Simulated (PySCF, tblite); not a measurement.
# CH19OSi9+, an adsorbate on a surface model as drawn (Si(100) dimer, H partner): infrared bands, NMR shifts, interaction energy and core binding energies, part 3 of 3

tblite 0.8.0 and PySCF 2.14.0. Atoms count from 0, parts from 1.

## 6. Core-electron binding energies: SCAN, X2C

The job: settings as JSON, then the geometry in Å.

```
{"job": {"kind": "xps", "holes": 3}, "charge": 1, "multiplicity": 1, "parts": [{"atoms": "0-25", "charge": 0, "multiplicity": 1}, {"atoms": "26-29", "charge": 1, "multiplicity": 1}]}
Si    -2.060150    -0.401282     0.974700
C     -3.889992    -0.626904     1.470094
Si    -1.382057    -1.625716    -0.946290
Si     0.925560    -1.425607    -1.407548
Si     1.350832     0.275441    -2.976383
Si     0.707126     2.319809    -2.069527
Si     1.511783     2.841635     0.055351
Si     1.448729     1.042737     1.575364
Si    -0.677624     0.709137     2.543577
Si     2.104703    -1.000575     0.590778
H     -4.539923    -0.793429     0.611677
H     -4.273590     0.230731     2.021171
H     -3.995489    -1.493458     2.119031
H     -2.237317    -1.115080    -2.036408
H     -1.874675    -2.988209    -0.705182
H      1.292206    -2.744438    -1.952073
H      0.687125    -0.002567    -4.253247
H      2.787218     0.319188    -3.267652
H      0.727338     3.448722    -2.996960
H      2.895074     3.307627    -0.075924
H      0.767715     3.968290     0.635200
H      2.333354     1.351813     2.712473
H     -0.676379    -0.182880     3.713309
H     -1.399170     1.911155     2.986225
H      1.882220    -2.095808     1.544734
H      3.543371    -1.006090     0.318573
O     -2.548958     1.491801    -0.057226
H     -3.476146     1.679581    -0.233539
H     -0.787312     2.139051    -1.843713
H     -2.005793     1.816065    -0.801722
```

Level: delta-SCF UKS SCAN, pcX-2 on the ionised atom, pcseg-1 elsewhere, spin-free X2C.

The program printed:

```text
ground state, core basis on atom 0 (Si), 327 functions
  cycle   1  E = -2734.84635877  |g| = 6.59e-01
  cycle   2  E = -2734.66829036  |g| = 1.07e+00
  cycle   3  E = -2734.95027617  |g| = 1.10e-01
  cycle   4  E = -2734.95295580  |g| = 5.47e-02
  cycle   5  E = -2734.95373521  |g| = 1.34e-02
  cycle   6  E = -2734.95377570  |g| = 5.15e-03
  cycle   7  E = -2734.95378924  |g| = 1.33e-03
  cycle   8  E = -2734.95378902  |g| = 3.84e-04
  E(ground) = -2735.20525921 Eh
hole in Si 2p of atom 0
  cycle   1  E = -2730.48923230  |g| = 1.24e+00
  cycle   2  E = -2726.07080027  |g| = 2.45e+00
  cycle   3  E = -2730.35941316  |g| = 7.30e-01
  cycle   4  E = -2730.83027817  |g| = 1.62e-01
  cycle   5  E = -2730.68363546  |g| = 3.58e-01
  cycle   6  E = -2730.83904298  |g| = 1.03e-01
  cycle   7  E = -2730.84528565  |g| = 5.05e-02
  cycle   8  E = -2730.84713178  |g| = 2.42e-02
  cycle   9  E = -2730.84740436  |g| = 1.38e-02
  cycle  10  E = -2730.84758666  |g| = 5.05e-03
  cycle  11  E = -2730.84761078  |g| = 1.16e-03
  cycle  12  E = -2730.84760888  |g| = 4.06e-04
  E(ion) = -2731.10887121 Eh   <S^2> = 0.7696   hole on atom = 1.003   binding energy = 111.468 eV
  2p3/2 = 111.078 eV   2p1/2 = 111.738 eV
ground state, core basis on atom 1 (C), 316 functions
  cycle   1  E = -2734.86115757  |g| = 5.94e-02
  cycle   2  E = -2734.86104362  |g| = 2.91e-02
  cycle   3  E = -2734.86111243  |g| = 2.47e-02
  cycle   4  E = -2734.86129924  |g| = 3.59e-03
  cycle   5  E = -2734.86130650  |g| = 4.82e-04
  E(ground) = -2735.15332187 Eh
hole in C 1s of atom 1
  cycle   1  E = -2723.47981533  |g| = 1.51e+00
  cycle   2  E = -2713.84036661  |g| = 3.60e+00
  cycle   3  E = -2723.70701960  |g| = 6.09e-01
  cycle   4  E = -2722.72196947  |g| = 1.00e+00
  cycle   5  E = -2723.99200268  |g| = 2.91e-01
  cycle   6  E = -2724.05582293  |g| = 1.09e-01
  cycle   7  E = -2724.06500444  |g| = 5.07e-02
  cycle   8  E = -2724.06649826  |g| = 2.31e-02
  cycle   9  E = -2724.06687436  |g| = 6.20e-03
  cycle  10  E = -2724.06689151  |g| = 2.03e-03
  cycle  11  E = -2724.06689643  |g| = 7.45e-04
  cycle  12  E = -2724.06689912  |g| = 3.01e-04
  E(ion) = -2724.35724235 Eh   <S^2> = 0.7673   hole on atom = 1.000   binding energy = 293.776 eV
ground state, core basis on atom 5 (Si), 327 functions
  cycle   1  E = -2734.95251476  |g| = 2.86e-01
  cycle   2  E = -2734.95255363  |g| = 3.02e-02
  cycle   3  E = -2734.95247552  |g| = 2.69e-02
  cycle   4  E = -2734.95263171  |g| = 8.36e-03
  cycle   5  E = -2734.95265112  |g| = 1.02e-03
  cycle   6  E = -2734.95265733  |g| = 1.97e-04
  E(ground) = -2735.20297349 Eh
hole in Si 2p of atom 5
  cycle   1  E = -2730.56244787  |g| = 1.24e+00
  cycle   2  E = -2728.69695124  |g| = 1.73e+00
  cycle   3  E = -2730.59715214  |g| = 5.65e-01
  cycle   4  E = -2730.90910516  |g| = 1.10e-01
  cycle   5  E = -2730.91238936  |g| = 8.94e-02
  cycle   6  E = -2730.91806671  |g| = 2.28e-02
  cycle   7  E = -2730.91834684  |g| = 7.52e-03
  cycle   8  E = -2730.91838074  |g| = 2.86e-03
  cycle   9  E = -2730.91838082  |g| = 8.64e-04
  cycle  10  E = -2730.91838273  |g| = 3.37e-04
  E(ion) = -2731.17885747 Eh   <S^2> = 0.7527   hole on atom = 1.002   binding energy = 109.502 eV
  2p3/2 = 109.268 eV   2p1/2 = 109.892 eV

== part 1 alone, relaxed ==
ground state, core basis on atom 0 (Si), 298 functions
  cycle   1  E = -2658.13433001  |g| = 4.16e-01
  cycle   2  E = -2658.08897862  |g| = 5.54e-01
  cycle   3  E = -2658.18047973  |g| = 8.47e-02
  cycle   4  E = -2658.18255736  |g| = 4.36e-02
  cycle   5  E = -2658.18326870  |g| = 8.74e-03
  cycle   6  E = -2658.18329827  |g| = 3.24e-03
  cycle   7  E = -2658.18329936  |g| = 1.09e-03
  cycle   8  E = -2658.18330324  |g| = 2.97e-04
  E(ground) = -2658.43083757 Eh
hole in Si 2p of atom 0
  cycle   1  E = -2653.91687070  |g| = 1.25e+00
  cycle   2  E = -2652.95208256  |g| = 1.62e+00
  cycle   3  E = -2654.10678429  |g| = 4.60e-01
  cycle   4  E = -2654.26312141  |g| = 1.67e-01
  cycle   5  E = -2654.28329282  |g| = 5.22e-02
  cycle   6  E = -2654.28536658  |g| = 9.36e-03
  cycle   7  E = -2654.28542397  |g| = 5.27e-03
  cycle   8  E = -2654.28543643  |g| = 1.69e-03
  cycle   9  E = -2654.28544229  |g| = 6.24e-04
  cycle  10  E = -2654.28544181  |g| = 2.44e-04
  E(ion) = -2654.54383971 Eh   <S^2> = 0.7525   hole on atom = 1.002   binding energy = 105.771 eV
  2p3/2 = 105.569 eV   2p1/2 = 106.192 eV
ground state, core basis on atom 1 (C), 287 functions
  cycle   1  E = -2658.09005332  |g| = 5.89e-02
  cycle   2  E = -2658.08993315  |g| = 2.84e-02
  cycle   3  E = -2658.08995231  |g| = 2.65e-02
  cycle   4  E = -2658.09016619  |g| = 4.21e-03
  cycle   5  E = -2658.09018177  |g| = 4.46e-04
  E(ground) = -2658.37976275 Eh
hole in C 1s of atom 1
  cycle   1  E = -2646.85088616  |g| = 1.51e+00
  cycle   2  E = -2644.38385885  |g| = 2.37e+00
  cycle   3  E = -2647.19669331  |g| = 5.21e-01
  cycle   4  E = -2647.28629713  |g| = 4.17e-01
  cycle   5  E = -2647.43626112  |g| = 8.91e-02
  cycle   6  E = -2647.44018593  |g| = 2.26e-02
  cycle   7  E = -2647.44049706  |g| = 1.30e-02
  cycle   8  E = -2647.44064550  |g| = 3.59e-03
  cycle   9  E = -2647.44065118  |g| = 2.29e-03
  cycle  10  E = -2647.44065634  |g| = 9.29e-04
  cycle  11  E = -2647.44065533  |g| = 3.50e-04
  E(ion) = -2647.72876638 Eh   <S^2> = 0.7678   hole on atom = 1.000   binding energy = 289.828 eV
ground state, core basis on atom 5 (Si), 298 functions
  cycle   1  E = -2658.18142009  |g| = 2.85e-01
  cycle   2  E = -2658.18142341  |g| = 2.97e-02
  cycle   3  E = -2658.18126639  |g| = 3.17e-02
  cycle   4  E = -2658.18153492  |g| = 8.57e-03
  cycle   5  E = -2658.18155619  |g| = 1.27e-03
  cycle   6  E = -2658.18155839  |g| = 1.82e-04
  E(ground) = -2658.42920252 Eh
hole in Si 2p of atom 5
  cycle   1  E = -2653.91835015  |g| = 1.25e+00
  cycle   2  E = -2653.02063485  |g| = 1.56e+00
  cycle   3  E = -2654.10867391  |g| = 4.43e-01
  cycle   4  E = -2654.26124285  |g| = 1.70e-01
  cycle   5  E = -2654.28249702  |g| = 5.82e-02
  cycle   6  E = -2654.28511464  |g| = 1.25e-02
  cycle   7  E = -2654.28520242  |g| = 6.34e-03
  cycle   8  E = -2654.28523294  |g| = 1.77e-03
  cycle   9  E = -2654.28523507  |g| = 6.76e-04
  cycle  10  E = -2654.28523290  |g| = 2.92e-04
  E(ion) = -2654.54365554 Eh   <S^2> = 0.7525   hole on atom = 1.002   binding energy = 105.731 eV
  2p3/2 = 105.518 eV   2p1/2 = 106.140 eV
```

It took 3.8 min on 1 thread of Intel Xeon Platinum 8488C, shared host; peak memory 1.2 GiB.

The holes in one table. −ε is the ground-state orbital energy:

```tsv
hole	stands for	ΔSCF (eV; 2p as the shell's mean)	−ε (eV)	⟨S²⟩
Si2p on Si0	Si0	111.30	101.4	0.770
C1s on C1	C1	293.78	277.4	0.767
Si2p on Si5	Si5	109.48	99.5	0.753
```

With the spin-orbit splitting: Si0 2p3/2 111.08, 2p1/2 111.74 eV; Si5 2p3/2 109.27, 2p1/2 109.89 eV. The table gives each 2p level as the mean over the whole 2p shell (two parts 2p3/2, one part 2p1/2), which differs a little from the single hole in the log.

## 7. Counterpoise and decomposition: BP86-D3(BJ)/pcseg-1

The job, as its differences from that of step 6:

```diff
@@ -1,2 +1,2 @@
-{"job": {"kind": "xps", "holes": 3}, "charge": 1, "multiplicity": 1, "parts": [{"atoms": "0-25", "charge": 0, "multiplicity": 1}, {"atoms": "26-29", "charge": 1, "multiplicity": 1}]}
+{"job": {"kind": "inter", "xc": "BP86", "basis": "pcseg-1", "disp": "d3bj"}, "charge": 1, "multiplicity": 1, "parts": [{"atoms": "0-25", "charge": 0, "multiplicity": 1}, {"atoms": "26-29", "charge": 1, "multiplicity": 1}]}
 Si    -2.060150    -0.401282     0.974700
```

With the program's defaults for keys left out, this is: BP86-D3(BJ)/pcseg-1 interaction energy, counterpoise and uncorrected, gas phase.

The program printed:

```text
part 1, own basis, geometry of the cluster
coarse grid: 25624 points
cycle   1  E = -2653.0612192213  dE =  2.987e-01  |g| = 5.415e-01  |ddm| = 5.587e+00
cycle   2  E = -2652.1951575429  dE =  8.661e-01  |g| = 1.346e+00  |ddm| = 3.657e+00
cycle   3  E = -2653.1993536054  dE = -1.004e+00  |g| = 2.340e-01  |ddm| = 3.140e+00
cycle   4  E = -2652.9367579139  dE =  2.626e-01  |g| = 5.556e-01  |ddm| = 1.844e+00
cycle   5  E = -2653.0932535035  dE = -1.565e-01  |g| = 3.558e-01  |ddm| = 2.550e+00
cycle   6  E = -2653.1156434395  dE = -2.239e-02  |g| = 3.245e-01  |ddm| = 1.958e-01
cycle   7  E = -2653.1108822575  dE =  4.761e-03  |g| = 3.327e-01  |ddm| = 4.182e-02
cycle   8  E = -2653.1296530819  dE = -1.877e-02  |g| = 3.101e-01  |ddm| = 1.727e-01
cycle   9  E = -2653.1458611801  dE = -1.621e-02  |g| = 2.861e-01  |ddm| = 1.720e-01
cycle  10  E = -2653.0979676096  dE =  4.789e-02  |g| = 3.522e-01  |ddm| = 4.017e-01
[... 10 cycles left out ...]
cycle  21  E = -2653.1521426781  dE =  2.442e-03  |g| = 2.748e-01  |ddm| = 3.737e-02
cycle  22  E = -2653.1463161708  dE =  5.827e-03  |g| = 2.838e-01  |ddm| = 6.403e-02
cycle  23  E = -2653.1762811823  dE = -2.997e-02  |g| = 2.209e-01  |ddm| = 2.740e-01
cycle  24  E = -2653.1943669286  dE = -1.809e-02  |g| = 1.870e-01  |ddm| = 1.112e+00
cycle  25  E = -2653.2133588807  dE = -1.899e-02  |g| = 6.063e-02  |ddm| = 6.148e-01
cycle  26  E = -2653.2152887350  dE = -1.930e-03  |g| = 2.833e-02  |ddm| = 9.213e-02
cycle  27  E = -2653.2157428641  dE = -4.541e-04  |g| = 9.543e-03  |ddm| = 5.452e-02
cycle  28  E = -2653.2156074151  dE =  1.354e-04  |g| = 1.684e-02  |ddm| = 2.915e-02
cycle  29  E = -2653.2157920389  dE = -1.846e-04  |g| = 2.712e-03  |ddm| = 3.881e-02
cycle  30  E = -2653.2157949277  dE = -2.889e-06  |g| = 1.520e-03  |ddm| = 3.975e-03
final grid: 204496 points
cycle  31  E = -2653.2820141970  dE =  1.245e-03  |g| = 4.430e-02  |ddm| = 1.230e-01
cycle  32  E = -2653.1475539120  dE =  1.345e-01  |g| = 3.849e-01  |ddm| = 1.479e+00
cycle  33  E = -2653.2815832039  dE = -1.340e-01  |g| = 5.245e-02  |ddm| = 1.493e+00
cycle  34  E = -2653.2826815799  dE = -1.098e-03  |g| = 3.248e-02  |ddm| = 5.527e-02
cycle  35  E = -2653.2830507716  dE = -3.692e-04  |g| = 1.862e-02  |ddm| = 1.226e-01
cycle  36  E = -2653.2832819887  dE = -2.312e-04  |g| = 1.873e-03  |ddm| = 5.391e-02
cycle  37  E = -2653.2832837848  dE = -1.796e-06  |g| = 8.429e-04  |ddm| = 3.047e-03
cycle  38  E = -2653.2832842525  dE = -4.677e-07  |g| = 9.668e-05  |ddm| = 2.033e-03
cycle  39  E = -2653.2832842876  dE = -3.514e-08  |g| = 2.598e-05  |ddm| = 3.018e-04
cycle  40  E = -2653.2832842880  dE = -3.647e-10  |g| = 9.448e-06  |ddm| = 9.593e-05
converged SCF energy = -2653.2832842880

part 2, own basis, geometry of the cluster
coarse grid: 2952 points
cycle   1  E = -76.2627145155  dE =  5.434e-01  |g| = 7.292e-01  |ddm| = 1.502e+00
cycle   2  E = -74.5577535655  dE =  1.705e+00  |g| = 2.237e+00  |ddm| = 2.306e+00
cycle   3  E = -76.3697742951  dE = -1.812e+00  |g| = 2.648e-01  |ddm| = 2.170e+00
cycle   4  E = -75.3847589704  dE =  9.850e-01  |g| = 1.297e+00  |ddm| = 1.896e+00
cycle   5  E = -75.4492029757  dE = -6.444e-02  |g| = 1.221e+00  |ddm| = 1.152e-01
cycle   6  E = -75.4343999314  dE =  1.480e-02  |g| = 1.243e+00  |ddm| = 2.288e-02
cycle   7  E = -75.4526799740  dE = -1.828e-02  |g| = 1.218e+00  |ddm| = 3.082e-02
cycle   8  E = -75.4302020770  dE =  2.248e-02  |g| = 1.244e+00  |ddm| = 8.833e-02
cycle   9  E = -75.4245549064  dE =  5.647e-03  |g| = 1.246e+00  |ddm| = 8.849e-02
cycle  10  E = -75.4580090970  dE = -3.345e-02  |g| = 1.214e+00  |ddm| = 7.598e-02
cycle  11  E = -75.4556317830  dE =  2.377e-03  |g| = 1.219e+00  |ddm| = 5.814e-03
...
cycle 183  E = -76.4510689121  dE = -1.978e-07  |g| = 2.661e-03  |ddm| = 1.826e-04
cycle 184  E = -76.4510693487  dE = -4.366e-07  |g| = 2.442e-03  |ddm| = 2.840e-04
cycle 185  E = -76.4510695984  dE = -2.497e-07  |g| = 2.323e-03  |ddm| = 1.936e-04
cycle 186  E = -76.4510701268  dE = -5.284e-07  |g| = 2.002e-03  |ddm| = 3.434e-04
cycle 187  E = -76.4510705511  dE = -4.243e-07  |g| = 1.725e-03  |ddm| = 3.294e-04
cycle 188  E = -76.4510707799  dE = -2.288e-07  |g| = 1.570e-03  |ddm| = 2.357e-04
cycle 189  E = -76.4510708097  dE = -2.983e-08  |g| = 1.578e-03  |ddm| = 1.177e-04
cycle 190  E = -76.4510707498  dE =  5.997e-08  |g| = 1.646e-03  |ddm| = 8.634e-05
not converged; second-order solver
second-order solver failed: KeyError
SCF not converged, last energy = -76.4510707498

part 1, own basis, relaxed alone
coarse grid: 25624 points
cycle   1  E = -2653.2738007239  dE =  3.324e-01  |g| = 4.363e-01  |ddm| = 5.578e+00
cycle   2  E = -2653.1954639050  dE =  7.834e-02  |g| = 6.653e-01  |ddm| = 1.370e+00
cycle   3  E = -2653.3250352749  dE = -1.296e-01  |g| = 1.024e-01  |ddm| = 1.110e+00
cycle   4  E = -2653.3284395494  dE = -3.404e-03  |g| = 4.601e-02  |ddm| = 3.454e-01
cycle   5  E = -2653.3292663514  dE = -8.268e-04  |g| = 8.366e-03  |ddm| = 1.161e-01
cycle   6  E = -2653.3292912525  dE = -2.490e-05  |g| = 3.489e-03  |ddm| = 2.530e-02
cycle   7  E = -2653.3292960590  dE = -4.807e-06  |g| = 8.678e-04  |ddm| = 9.439e-03
final grid: 204496 points
cycle   8  E = -2653.3957942548  dE = -2.207e-05  |g| = 3.860e-03  |ddm| = 4.502e-02
cycle   9  E = -2653.3957860501  dE =  8.205e-06  |g| = 6.500e-03  |ddm| = 1.229e-02
cycle  10  E = -2653.3957982646  dE = -1.221e-05  |g| = 5.844e-04  |ddm| = 8.928e-03
cycle  11  E = -2653.3957984203  dE = -1.556e-07  |g| = 2.053e-04  |ddm| = 1.721e-03
cycle  12  E = -2653.3957983985  dE =  2.175e-08  |g| = 3.442e-05  |ddm| = 4.860e-04
cycle  13  E = -2653.3957983990  dE = -4.711e-10  |g| = 1.348e-05  |ddm| = 1.135e-04
converged SCF energy = -2653.3957983990

part 2, own basis, relaxed alone
coarse grid: 2952 points
cycle   1  E = -76.6408585832  dE =  3.855e-01  |g| = 3.732e-01  |ddm| = 1.528e+00
cycle   2  E = -76.6105542896  dE =  3.030e-02  |g| = 5.575e-01  |ddm| = 4.593e-01
cycle   3  E = -76.6641022854  dE = -5.355e-02  |g| = 4.494e-02  |ddm| = 2.951e-01
cycle   4  E = -76.6644578981  dE = -3.556e-04  |g| = 4.466e-03  |ddm| = 2.430e-02
cycle   5  E = -76.6644615914  dE = -3.693e-06  |g| = 1.247e-04  |ddm| = 2.820e-03
final grid: 27328 points
cycle   6  E = -76.6834264995  dE = -1.526e-05  |g| = 1.701e-03  |ddm| = 8.841e-03
cycle   7  E = -76.6834257116  dE =  7.878e-07  |g| = 2.765e-03  |ddm| = 2.199e-03
cycle   8  E = -76.6834270228  dE = -1.311e-06  |g| = 8.978e-05  |ddm| = 1.383e-03
cycle   9  E = -76.6834270242  dE = -1.421e-09  |g| = 1.381e-05  |ddm| = 6.317e-05
cycle  10  E = -76.6834270242  dE = -3.584e-11  |g| = 3.821e-07  |ddm| = 9.201e-06
converged SCF energy = -76.6834270242
```

Wall time 3.9 min (1 thread of Intel Xeon Platinum 8488C, shared host); peak memory 0.73 GiB.

Why it failed: The job runs 4 SCFs, and not all converged: the worst ends at a gradient of 1.6e-03 after 190 cycles. Cure: start from other orbitals (another state, or a smaller basis): the driver's own restarts with a level shift or a second-order solver have failed already. Numbers from the part that failed are no properties of the molecule.

The likelier root: H28 has moved to Si5 of another part (1.52 Å), so a closed-shell part as drawn is torn, and the parts need drawing anew.

## 8. Results

The summary covers parts 1 to 3.

| quantity | value |
| --- | --- |
| binding energy (GFN2-xTB) | -106.5 kcal/mol (rough: tight binding is poor for bare ions) |
| strongest single infrared mode (GFN2-xTB) | 600 cm⁻¹ |
| 13C shifts against TMS (PBE0/pcSseg-1) | 13.5 ppm |
| 1H shifts against TMS (PBE0/pcSseg-1) | 5.21, 4.43, 4.42, 4.37, 4.31, 4.29, 4.29, 4.22, 4.20, 4.19, 4.18, 4.15, 4.07, 4.03 ppm and more |
| 29Si shifts against TMS (PBE0/pcSseg-1) | 272.1, -88.9, -94.1, -106.8, -112.3, -114.0, -114.5, -130.5, -131.6 ppm |
| 17O shifts against H2O (PBE0/pcSseg-1) | 42.4 ppm |
| interaction energy, counterpoise (PBE0-D3(BJ)/def2-SVP) | -288.3 kcal/mol |
| superposition error | 3.87 kcal/mol |
| binding energy (with deformation) | -35.32 kcal/mol |
| ΔG of binding, 298 K, 1 atm (xTB thermal terms) | -28.3 kcal/mol |
| Si2p binding energies, SCAN/pcX-2 (standing for 2 of 9 atoms) | Si0 111.30, Si5 109.48 eV |
| C1s binding energies, SCAN/pcX-2 | C1 293.78 eV |
| runs | 6, of which 1 failed and 0 ended on unsound input |

**Reading.** Bonds broke on relaxing, so the results belong to the rearranged structure. New bonds formed on relaxing, so the results belong to the rearranged structure. At its xTB geometry the search ends with the contact Si5···H28 (bond, 1.52 Å); 4 starts can't prove it the lowest minimum. No mode is imaginary at GFN2-xTB; the softest lies at 20 cm⁻¹. Shifts at one fixed geometry are not the observed spectrum, which averages over the motion. At this geometry H28 has moved to Si5 of another part (1.52 Å), so this energy is mostly that of cutting a chemical bond between strained fragments, not an intermolecular interaction. The parts are strongly deformed in the cluster, so the interaction energy holds bonds cut by the partition and is not to be read as the attraction of intact molecules. With harmonic xTB thermal terms the free energy of binding in the gas phase is about -28.3 kcal/mol; soft modes make that rough. The geometry is that of tight binding, not a minimum at this level, so the binding values are rough. Tight binding gave -106.5 kcal/mol, far from this level. Si0 binds its Si2p electron 1.82 eV more tightly than Si5. Only 2 of the 9 Si atoms are covered by sound results. A capped cluster stands for the solid here, so long-range fields and strain are missing, and bands or shifts of the capping hydrogens have no counterpart in it.
